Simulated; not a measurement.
# Ta3Ru: the cost of one run

Method: DFT PBE, scalar-relativistic, plane waves, PAW.

## 1. The starting structure

The structure is tetragonal, space group P4/mmm (No. 123). Conventional cell: a = 3.407 Å, b = 3.407 Å, c = 5.412 Å, α = 90.00°, β = 90.00°, γ = 90.00°. Around Ta (site symmetry 4/mmm) lie 4 Ru at 2.41 Å. Ta (site symmetry 4mm) is surrounded by 1 Ru at 1.75 Å and 1 Ta at 1.92 Å. Ru (site symmetry 4/mmm) has 2 Ta at 1.75 Å as nearest neighbours.

Coordinates:

```
Ta Ru
1.0
     3.40670    0.00000    0.00000
     0.00000    3.40670    0.00000
     0.00000    0.00000    5.41231
Ta Ru
3 1
Direct
  0.00000 0.00000 0.50000
  0.50000 0.50000 0.82247
  0.50000 0.50000 0.17753
  0.50000 0.50000 0.50000
```

The cell is invented: random cell by space group and Wyckoff sites (P4/mmm, No. 123). Lengths come from tabulated atomic sizes and are only a guess.

## 2. The guess as it stands, on a coarse mesh

File input.yaml:

```yaml
crystal:
  lattice:
    - [3.40670043, 0.0, 0.0]
    - [0.0, 3.40670043, 0.0]
    - [0.0, 0.0, 5.41231307]
  atoms:
    - { symbol: Ta, position: [0.0, 0.0, 0.5] }
    - { symbol: Ta, position: [0.5, 0.5, 0.8224677] }
    - { symbol: Ta, position: [0.5, 0.5, 0.1775323] }
    - { symbol: Ru, position: [0.5, 0.5, 0.5] }
basis:
  ecutwfc: 420
kpoints:
  mp_grid: { grid: [6, 6, 4] }
hamiltonian:
  xc: pbe
scf:
  occupations: { method: gaussian, width: 0.1 }
  lower_state_search: "off"
output:
  forces: true
  stress: true
  eigenvalues: true
```

The run is started by

```sh
$ dft run input.yaml --threads 1 --pin off --max-ram 2560MiB --backend cpu --events-out ev --progress --plain --runs-dir out
```

Q: Estimate wall time and peak memory on 1 thread of Intel Xeon 6975P-C (Granite Rapids), shared host.

About 1.7 s, with a peak of 0.41 GiB.
